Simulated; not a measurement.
# H4S2Sn: the cost of one run

Program: the Python package of the program. Level of theory: r2SCAN/def2-SVP. These are calculated values, not measurements.

### 1 The system

Bond lengths: S1–Sn2 2.400 Å, Sn2–S3 2.387 Å, S1–H4 1.444 Å, Sn2–H5 1.762 Å, Sn2–H6 1.759 Å, S3–H7 1.407 Å. Angles: S1–Sn2–S3 107.5°, S1–Sn2–H5 109.5°, S1–Sn2–H6 111.0°, S3–Sn2–H5 109.6°, S3–Sn2–H6 109.8°, H5–Sn2–H6 109.4°, Sn2–S1–H4 88.8°, Sn2–S3–H7 94.0°.

h4s2sn.xyz, read by the script:

```xyz
7

S    -1.53390   -1.02680   -0.84500
Sn    0.03430    0.42780    0.24340
S     1.68360   -0.94570    1.28780
H    -2.24370    0.14020   -1.31250
H     0.80180    1.46570   -0.95580
H    -0.76570    1.42320    1.45350
H     2.08480   -1.55250    0.08300
```

### 2 Script

The input, scan.py:

```python
# -*- coding: utf-8 -*-
import dft
import numpy as np

BASIS_SET = "def2-SVP"
FUNCTIONAL = "r2scan"

geometry = dft.Crystal.molecule_from_extxyz("h4s2sn.xyz")

symbols = [site.symbol for site in geometry.cartesian_sites]
start = np.array([site.position_ang for site in geometry.cartesian_sites])
axis = (start[4] - start[1]) / np.linalg.norm(start[4] - start[1])
moving = [4]
lengths, energies = [1.55, 1.621, 1.691, 1.762, 1.832, 1.903, 1.973, 2.079], []
for length in lengths:
    xyz = start.copy()
    xyz[moving] += (length - np.linalg.norm(start[4] - start[1])) * axis
    point = dft.Crystal.molecule()
    for symbol, place in zip(symbols, xyz):
        point = point.atom(symbol, place.tolist())
    calc = (
        point.calculation()
        .basis(gaussian=BASIS_SET)
        .functional(FUNCTIONAL)
    )
    data = calc.run(threads=1).report
    energies.append(data["free_energy_ev"])
    print(f"r = {length:6.3f} A  E = {energies[-1]:.5f} eV  <S^2> = {abs(data['mean_field']['state']['spin_squared']):.3f}")

fit = np.polynomial.Polynomial.fit(lengths, np.array(energies) - min(energies), 4).convert()
roots = [r.real for r in fit.deriv().roots() if abs(r.imag) < 1e-9 and fit.deriv(2)(r.real) > 0]
r_e = min(roots, key=lambda r: abs(r - lengths[int(np.argmin(energies))]))
print(f"minimum of the fit at {r_e:.4f} A, force constant {fit.deriv(2)(r_e):.2f} eV/A^2")
```

### 3 What the engine is handed

The package turns the script's settings into the engine's input (first run):

```yaml
crystal:
  periodic: [false, false, false]
  atoms:
    - { symbol: S, position_ang: [-1.5339, -1.0268, -0.845] }
    - { symbol: Sn, position_ang: [0.0343, 0.4278, 0.2434] }
    - { symbol: S, position_ang: [1.6836, -0.9457, 1.2878] }
    - { symbol: H, position_ang: [-2.2437, 0.1402, -1.3125] }
    - { symbol: H, position_ang: [0.7094855086608072, 1.340861940637201, -0.8115608625225277] }
    - { symbol: H, position_ang: [-0.7657, 1.4232, 1.4535] }
    - { symbol: H, position_ang: [2.0848, -1.5525, 0.083] }
basis:
  gaussian:
    orbitals: def2-SVP
hamiltonian:
  xc: r2scan
```

### 4 Launch

The run is started by

```console
> python scan.py
```

Q: Estimate wall time and peak memory on 1 thread of Arm Neoverse V1, shared host.

About 46 s, with a peak of 0.21 GiB.
